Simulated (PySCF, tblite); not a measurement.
**C2H13Ge2NSi: geometry, infrared bands and NMR shifts**

What infrared bands and NMR shifts should C2H13Ge2NSi (`C[C@@H]([GeH3])[SiH2][GeH2][NH2]`) show?

Programs: tblite 0.8.0 and PySCF 2.14.0, with density-fitted response routines of our own. Each step states its level of theory. These are calculated values for one molecule in the gas phase, unless marked as measured. Atoms count from 0, in the outputs and in this text.

## 1. The starting structure

19 atoms, charge 0, multiplicity 1; geometry from: force field or distance geometry start.

Bonds of the start (Å): C0–C1 1.49, C1–Ge2 1.94, C1–Si3 1.86, Si3–Ge4 2.30, Ge4–N5 1.85, C0–H6 1.12, C0–H7 1.11, C0–H8 1.10, C1–H9 1.13, Ge2–H10 1.55, Ge2–H11 1.57, Ge2–H12 1.56, Si3–H13 1.46, Si3–H14 1.48, Ge4–H15 1.55, Ge4–H16 1.56, N5–H17 1.05, N5–H18 1.04.

## 2. Geometry optimisation with GFN2-xTB

The job: settings as JSON, then the geometry in Å.

```
{"job": {"kind": "relax", "xc": "GFN2-xTB", "basis": "xTB"}, "charge": 0, "multiplicity": 1}
C     -1.241400     1.375600     0.233400
C     -1.233900    -0.066900     0.623300
Ge    -2.667100    -0.969400    -0.317900
Si     0.368900    -0.906800     0.194700
Ge     2.094900     0.619400     0.131500
N      3.605300    -0.256000     0.743200
H     -2.156400     1.848100     0.670000
H     -0.377900     1.878200     0.716300
H     -1.177700     1.521900    -0.857900
H     -1.351500    -0.159600     1.744900
H     -2.261800    -2.461600    -0.474900
H     -3.943300    -0.846800     0.584900
H     -2.918300    -0.312500    -1.707000
H      0.224800    -1.569600    -1.098300
H      0.728600    -1.962700     1.171200
H      1.783900     1.781700     1.110000
H      2.261000     1.103000    -1.338400
H      4.389000     0.439100     0.779100
H      3.863200    -1.045900     0.114600
```

Command:

```sh
$ OMP_NUM_THREADS=1 python probes_run.py task.json out
```

This one command runs all jobs of the session in turn.

The program printed:

```text
step      E/eV     max force
  0    -527.18288    1.527
  1    -527.34876    0.707
  2    -527.44834    0.713
  3    -527.52081    0.564
  4    -527.57277    0.596
  5    -527.60163    0.393
  6    -527.62899    0.410
  7    -527.64882    0.396
  8    -527.66831    0.499
  9    -527.68045    0.369
 10    -527.68922    0.241
 11    -527.69702    0.257
 12    -527.70476    0.225
 13    -527.71072    0.209
 14    -527.71435    0.154
 15    -527.71656    0.137
 16    -527.71841    0.099
 17    -527.72029    0.117
 18    -527.72206    0.096
 19    -527.72367    0.112
 20    -527.72528    0.109
 21    -527.72712    0.123
 22    -527.72922    0.138
 23    -527.73130    0.118
 24    -527.73309    0.102
 25    -527.73452    0.083
 26    -527.73576    0.091
 27    -527.73703    0.096
 28    -527.73832    0.075
 29    -527.73950    0.081
 30    -527.74057    0.071
 31    -527.74160    0.088
 32    -527.74268    0.091
 33    -527.74381    0.086
 34    -527.74484    0.074
 35    -527.74560    0.058
 36    -527.74614    0.051
 37    -527.74665    0.071
 38    -527.74729    0.095
 39    -527.74809    0.090
 40    -527.74891    0.065
 41    -527.74962    0.055
 42    -527.75024    0.068
 43    -527.75095    0.083
 44    -527.75191    0.081
 45    -527.75310    0.090
 46    -527.75433    0.081
 47    -527.75549    0.076
 48    -527.75669    0.084
 49    -527.75794    0.085
 50    -527.75906    0.078
 51    -527.75998    0.080
 52    -527.76084    0.081
 53    -527.76183    0.097
 54    -527.76287    0.090
 55    -527.76372    0.071
 56    -527.76433    0.064
 57    -527.76484    0.063
 58    -527.76549    0.105
 59    -527.76643    0.117
 60    -527.76798    0.094
 61    -527.76876    0.091
 62    -527.76988    0.094
 63    -527.77105    0.119
 64    -527.77234    0.138
 65    -527.77327    0.096
 66    -527.77377    0.053
 67    -527.77408    0.059
 68    -527.77447    0.060
 69    -527.77518    0.064
 70    -527.77571    0.053
 71    -527.77623    0.054
 72    -527.77662    0.050
 73    -527.77701    0.038
 74    -527.77739    0.039
 75    -527.77770    0.040
 76    -527.77794    0.033
 77    -527.77823    0.041
 78    -527.77869    0.050
 79    -527.77935    0.065
 80    -527.78002    0.061
 81    -527.78049    0.042
 82    -527.78082    0.036
 83    -527.78119    0.052
 84    -527.78175    0.071
 85    -527.78236    0.066
 86    -527.78277    0.037
 87    -527.78300    0.036
 88    -527.78319    0.058
 89    -527.78347    0.062
 90    -527.78388    0.052
 91    -527.78438    0.044
 92    -527.78464    0.044
 93    -527.78502    0.055
 94    -527.78541    0.072
 95    -527.78586    0.075
 96    -527.78626    0.058
 97    -527.78662    0.050
 98    -527.78695    0.050
 99    -527.78733    0.056
100    -527.78787    0.078
101    -527.78843    0.068
102    -527.78875    0.044
103    -527.78897    0.036
104    -527.78923    0.037
105    -527.78957    0.056
106    -527.78990    0.050
107    -527.79011    0.031
108    -527.79023    0.031
109    -527.79037    0.038
110    -527.79060    0.060
111    -527.79099    0.070
112    -527.79128    0.048
113    -527.79144    0.028
114    -527.79156    0.029
115    -527.79172    0.040
116    -527.79197    0.051
117    -527.79230    0.047
118    -527.79268    0.041
119    -527.79310    0.051
120    -527.79353    0.061
121    -527.79394    0.062
122    -527.79425    0.042
123    -527.79445    0.034
124    -527.79459    0.028
125    -527.79472    0.028
126    -527.79490    0.028
127    -527.79506    0.027
128    -527.79519    0.021
129    -527.79530    0.021
130    -527.79540    0.020
131    -527.79549    0.020
132    -527.79557    0.023
133    -527.79566    0.021
134    -527.79577    0.020
135    -527.79591    0.019
136    -527.79603    0.018
137    -527.79614    0.021
138    -527.79623    0.021
139    -527.79629    0.019
140    -527.79636    0.020
141    -527.79642    0.015
142    -527.79646    0.014
143    -527.79650    0.017
144    -527.79654    0.023
145    -527.79659    0.024
146    -527.79666    0.020
147    -527.79673    0.021
148    -527.79680    0.017
149    -527.79685    0.014
150    -527.79688    0.013
151    -527.79691    0.010
```

Relaxation path: (not every step is listed)

```
step  energy from step 0 (eV)  largest force (eV/Å)
   0                   0.0000                1.5273
   1                  -0.1659                0.7073
   2                  -0.2655                0.7126
   3                  -0.3379                0.5636
   4                  -0.3899                0.5955
   5                  -0.4188                0.3932
   6                  -0.4461                0.4096
   7                  -0.4659                0.3964
   8                  -0.4854                0.4992
  21                  -0.5442                0.1232
  34                  -0.5620                0.0744
  47                  -0.5726                0.0756
  60                  -0.5851                0.0940
  73                  -0.5941                0.0385
  86                  -0.5999                0.0370
  99                  -0.6045                0.0564
 112                  -0.6084                0.0478
 125                  -0.6118                0.0281
 138                  -0.6134                0.0210
 146                  -0.6138                0.0199
 147                  -0.6139                0.0207
 148                  -0.6139                0.0171
 149                  -0.6140                0.0136
 150                  -0.6140                0.0130
 151                  -0.6140                0.0096
```

Close pairs (by a distance rule), those that changed most:

| bond | before (Å) | after (Å) | change (Å) |
| --- | --- | --- | --- |
| Ge2–H11 | 1.568 | 1.502 | -0.066 |
| Ge2–H12 | 1.557 | 1.496 | -0.061 |
| Ge2–H10 | 1.554 | 1.496 | -0.059 |
| C1–Si3 | 1.860 | 1.904 | +0.045 |
| N5–H17 | 1.048 | 1.011 | -0.038 |
| C1–H9 | 1.132 | 1.094 | -0.037 |
| Ge4–H15 | 1.551 | 1.515 | -0.036 |
| C1–Ge2 | 1.938 | 1.973 | +0.035 |

The final coordinates are the input of the step that follows.

## 3. Infrared spectrum with GFN2-xTB

The job: settings as JSON, then the geometry in Å.

```
{"job": {"kind": "ir", "xc": "GFN2-xTB", "basis": "xTB"}, "charge": 0, "multiplicity": 1}
C     -1.363009     1.410384     0.036353
C     -1.218658    -0.021849     0.538275
Ge    -2.745596    -1.124831    -0.048939
Si     0.421737    -0.800304    -0.036365
Ge     2.188862     0.665174     0.394200
N      3.691731    -0.347911     0.579241
H     -2.295461     1.857040     0.384925
H     -0.536975     2.033203     0.387835
H     -1.366734     1.435701    -1.053185
H     -1.225958    -0.012097     1.632707
H     -2.695946    -2.511020     0.510160
H     -4.053817    -0.517954     0.371078
H     -2.787985    -1.245515    -1.539732
H      0.341730    -1.075873    -1.481358
H      0.608525    -2.089351     0.641183
H      2.174880     1.434714     1.698769
H      2.412060     1.785471    -0.629682
H      4.550048     0.137649     0.800352
H      3.890762    -1.003382    -0.162952
```

The program printed:

```text
mode    cm-1     km/mol
  1      28.8      0.27
  2      39.0      1.20
  3      71.6      0.51
  4     111.9      0.04
  5     120.4      0.10
  6     140.0      0.03
  7     200.7     27.90
  8     211.6      0.14
  9     237.1      1.91
 10     259.6      4.53
 11     339.3     43.41
 12     380.7      1.88
 13     435.9      9.78
 14     467.5     38.76
 15     495.0     81.71
 16     512.4    211.62
 17     562.7     21.12
 18     604.2    192.80
 19     615.4    144.54
 20     646.1    338.21
 21     667.0    145.78
 22     692.9     40.19
 23     740.3    481.48
 24     768.6    124.49
 25     790.1    541.39
 26     818.4     58.06
 27     855.6    104.72
 28     864.8     94.44
 29     875.8    193.16
 30     981.7      7.88
 31    1032.1     13.82
 32    1074.9     17.02
 33    1124.9     38.74
 34    1257.4      2.41
 35    1417.2      2.49
 36    1495.1      2.55
 37    1500.9      4.52
 38    1512.1     27.58
 39    1735.0    546.01
 40    1891.8    501.07
 41    1951.5    221.56
 42    2040.8    436.40
 43    2067.5    394.78
 44    2166.1    383.83
 45    2209.7    334.82
 46    2906.6     39.94
 47    2961.9     59.19
 48    2982.5     35.47
 49    3002.4     21.69
 50    3421.8      0.71
 51    3447.1      7.49
```

The strongest bands and the atoms that carry them (share of the mass-weighted mode):

```
cm⁻¹  km/mol                                   atoms
 646   338.2             H16 45 %, H13 22 %, N5 15 %
 740   481.5                       C1 35 %, Si3 20 %
 790   541.4  H11 21 %, H10 20 %, H12 19 %, H14 11 %
1735   546.0                                H16 96 %
1892   501.1                                H15 96 %
2041   436.4            H11 41 %, H12 35 %, H10 22 %
2068   394.8                      H10 55 %, H12 42 %
2166   383.8                                H13 96 %
```

## 4. NMR shieldings: PBE0/pcSseg-1

The job, as its differences from that of step 3:

```diff
@@ -1,2 +1,2 @@
-{"job": {"kind": "ir", "xc": "GFN2-xTB", "basis": "xTB"}, "charge": 0, "multiplicity": 1}
+{"job": {"kind": "nmr", "xc": "PBE0", "basis": "pcSseg-1"}, "charge": 0, "multiplicity": 1}
 C     -1.363009     1.410384     0.036353
```

With the program's defaults for keys left out, this is: GIAO PBE0/pcSseg-1 NMR shielding, non-relativistic, gas phase.

The program printed:

```text
coarse grid: 68864 points
cycle   1  E = -4580.8745351692  dE = -1.087e+00  |g| = 1.265e+00  |ddm| = 4.000e+00
cycle   2  E = -4580.7859037235  dE =  8.863e-02  |g| = 1.348e+00  |ddm| = 1.331e+00
cycle   3  E = -4580.9949619816  dE = -2.091e-01  |g| = 1.799e-01  |ddm| = 9.295e-01
cycle   4  E = -4581.0012286025  dE = -6.267e-03  |g| = 6.807e-02  |ddm| = 1.761e-01
cycle   5  E = -4581.0020028438  dE = -7.742e-04  |g| = 7.043e-03  |ddm| = 5.056e-02
cycle   6  E = -4581.0020114334  dE = -8.590e-06  |g| = 2.369e-03  |ddm| = 8.842e-03
final grid: 141248 points
cycle   7  E = -4581.0020268585  dE =  1.613e-06  |g| = 3.453e-03  |ddm| = 5.693e-03
cycle   8  E = -4581.0020227258  dE =  4.133e-06  |g| = 5.275e-03  |ddm| = 8.137e-03
cycle   9  E = -4581.0020299922  dE = -7.266e-06  |g| = 1.542e-04  |ddm| = 4.867e-03
cycle  10  E = -4581.0020299970  dE = -4.776e-09  |g| = 3.992e-05  |ddm| = 1.540e-04
cycle  11  E = -4581.0020299973  dE = -3.201e-10  |g| = 5.054e-06  |ddm| = 3.273e-05
converged SCF energy = -4581.0020299973

GIAO shielding tensors (ppm)
atom      isotropic    diamagn.    paramagn.     s11        s22        s33       span
  0 C      168.232     248.199     -79.967    152.972    165.623    186.102     33.130
  1 C      187.166     253.456     -66.290    178.433    185.885    197.180     18.747
  2 Ge    1536.323    2754.854   -1218.531   1430.866   1473.051   1705.053    274.187
  3 Si     404.921     881.428    -476.507    356.077    387.529    471.158    115.081
  4 Ge    1480.522    2759.060   -1278.538   1352.340   1421.259   1667.966    315.626
  5 N      279.707     315.047     -35.339    237.916    268.523    332.683     94.767
  6 H       30.125      30.087       0.038     24.195     28.276     37.904     13.708
  7 H       30.486      31.664      -1.177     23.929     30.690     36.840     12.911
  8 H       30.637      31.381      -0.743     27.399     28.109     36.403      9.004
  9 H       31.100      32.511      -1.411     26.644     28.905     37.750     11.106
 10 H       28.021      28.886      -0.864     20.919     23.332     39.813     18.893
 11 H       27.999      28.779      -0.781     21.131     22.699     40.166     19.035
 12 H       28.299      29.063      -0.764     21.631     24.008     39.257     17.626
 13 H       27.625      30.342      -2.717     22.960     28.019     31.894      8.934
 14 H       27.462      30.168      -2.706     22.513     27.308     32.564     10.051
 15 H       26.971      30.751      -3.780     20.196     23.404     37.313     17.117
 16 H       26.346      30.481      -4.135     18.712     22.846     37.481     18.769
 17 H       32.264      28.399       3.865     22.723     27.768     46.300     23.577
 18 H       32.578      31.181       1.396     23.283     29.804     44.646     21.363
```

Run time: 68 s. Hardware: 1 thread of Arm Neoverse V1, shared host; peak memory 1 GiB.

The references, computed at this level on geometries of the same kind, shield at (ppm): ¹H TMS 31.72, ¹³C TMS 186.9, ²⁹Si TMS 349.2, ¹⁵N NH3 267.7, ⁷³Ge GeMe4 1331. Their shielding less the atom's gives the shift. The references are single molecules in the gas phase, so shifts against H2O, NH3, PH3, H3PO4 or CFCl3 are not on the usual liquid scales and can be off by tens of ppm. Atoms listed in one row are averaged.

```csv
atoms,environment,σ (ppm),δ (ppm)
C0,methyl carbon,168.2,18.7
C1,sp3 CH bonded to Ge and Si,187.2,-0.2
H16,"hydrogen on a germanium bonded to N, Si",26.35,5.37
H15,"hydrogen on a germanium bonded to N, Si",26.97,4.75
H14,"hydrogen on a silicon bonded to C, Ge",27.46,4.25
H13,"hydrogen on a silicon bonded to C, Ge",27.62,4.09
"H10, H11, H12",hydrogen on a germanium bonded to C,28.11,3.61
"H6, H7, H8",hydrogen on a methyl carbon,30.42,1.30
H9,hydrogen on an sp3 CH bonded to Ge and Si,31.10,0.62
"H17, H18",hydrogen on a nitrogen bonded to Ge,32.42,-0.70
Ge4,"germanium bonded to N, Si, 2 H",1481,-150
Ge2,"germanium bonded to C, 3 H",1536,-205
Si3,"silicon bonded to C, Ge, 2 H",404.9,-55.8
N5,"nitrogen bonded to Ge, 2 H",279.7,-12.0
```

Charges from the same density, by scheme (e):

| atoms | Mulliken | IAO | Hirshfeld | ESP fit |
| --- | --- | --- | --- | --- |
| C0 | -0.24 | -0.40 | -0.12 | -0.34 |
| C1 | -0.83 | -0.59 | -0.18 | -0.15 |
| Ge2 | 0.25 | 0.47 | 0.30 | 0.23 |
| Si3 | 0.56 | 0.46 | 0.24 | 0.13 |
| Ge4 | 0.15 | 0.48 | 0.27 | 0.53 |
| N5 | -0.67 | -0.80 | -0.33 | -1.05 |

Mayer bond orders: C0–C1 1.01, C1–Ge2 0.91, C1–Si3 0.87, Si3–Ge4 0.90, Ge4–N5 0.94.

Orbitals, density, ELF and potential are computed afterwards from the orbital file.

Frontier orbitals at PBE0/pcSseg-1, with the share of their density that lies nearest to each atom:

```csv
orbital,energy (eV),lies on
HOMO,-6.93,"N5 60 %; H16 15 %; H17, H18 about 7 % each"
LUMO,-0.29,Si3 13 %; Ge4 13 %; 4 H atoms about 8 % each
```

ELF in a plane through or near 8 of the atoms.

Ten even steps from ' ' (0.00) to '@' (1.00):
```
                                                        
                                                        
                                                        
                          --++..  --++..                
                        ..@@@@##==@@@@%%                
                  ..      @@@@@@##@@@@@@..              
              ..::--::..  %%@@**::@@@@==                
              ..--..::::  ..++++::**--    --++..        
        ....  ::..**--::--  ..%%@@**    --@@@@##        
      ++@@@@++**..**====%%==##**--##==--##@@@@@@::      
      ##@@@@##%%**::::%%++..**%%**%%..::--@@@@@@::      
      --####----**::**%%::##..%%**++++----**%%++        
        ..--##%%++  ::==..==  --::--::**::--::..        
          ::%%##--    ==%%##**..  ::----==::            
            ==--      **@@@@@@..  ::%%@@%%--            
                      ++@@@@%%    ::@@@@%%--            
                      ..****--      ++**++              
                                      ..                
                                                        
                                                        
```
The map spans 14.3 Å across and 9.5 Å up, centred on the molecule. Atoms in the plane (x, y in Å): C0 (1.2, 1.5), Ge2 (2.9, -0.8), Si3 (-0.3, -0.9), Ge4 (-2.3, 0.4), N5 (-3.7, -0.7), H6 (2.1, 2.1), H7 (0.3, 2.1), H17 (-4.6, -0.3).

On the surface of density 0.002 e/bohr³ the electrostatic potential runs from -1.38 V near N5 to 1.30 V near H18.

## 5. Outcome

```
                                                              quantity                                                value
                             strongest single infrared mode (GFN2-xTB)                                1735 cm⁻¹, 546 km/mol
                                          zero-point energy (GFN2-xTB)                                        82.5 kcal/mol
                                ¹³C shifts against TMS (PBE0/pcSseg-1)                                       18.7, -0.2 ppm
¹H shifts against TMS (PBE0/pcSseg-1, means over atoms taken as alike)  5.37, 4.75, 4.25, 4.09, 3.61, 1.30, 0.62, -0.70 ppm
                             ⁷³Ge shifts against GeMe4 (PBE0/pcSseg-1)                                       -150, -205 ppm
                               ²⁹Si shifts against TMS (PBE0/pcSseg-1)                                            -55.8 ppm
                                ¹⁵N shifts against NH3 (PBE0/pcSseg-1)                                            -12.0 ppm
                                 surface potential, least and greatest                                   -1.38 V and 1.30 V
```

Relaxing lowered the energy by 0.614 eV in 151 steps; the close pair that moved most is Ge2–H11, from 1.568 to 1.502 Å. No mode is imaginary among the 51: a minimum at this level. The strongest single mode, at 1735 cm⁻¹, moves mainly H16. GFN2-xTB is a fitted tight-binding method: band positions and strengths are rough. Its intensities can rank the bands wrongly. At PBE0/pcSseg-1: The widest tensor belongs to Ge4: span 316 ppm, with a paramagnetic part of -1279 ppm. Spin-orbit coupling is left out, which matters for shieldings and couplings at and beside the heavy atoms.
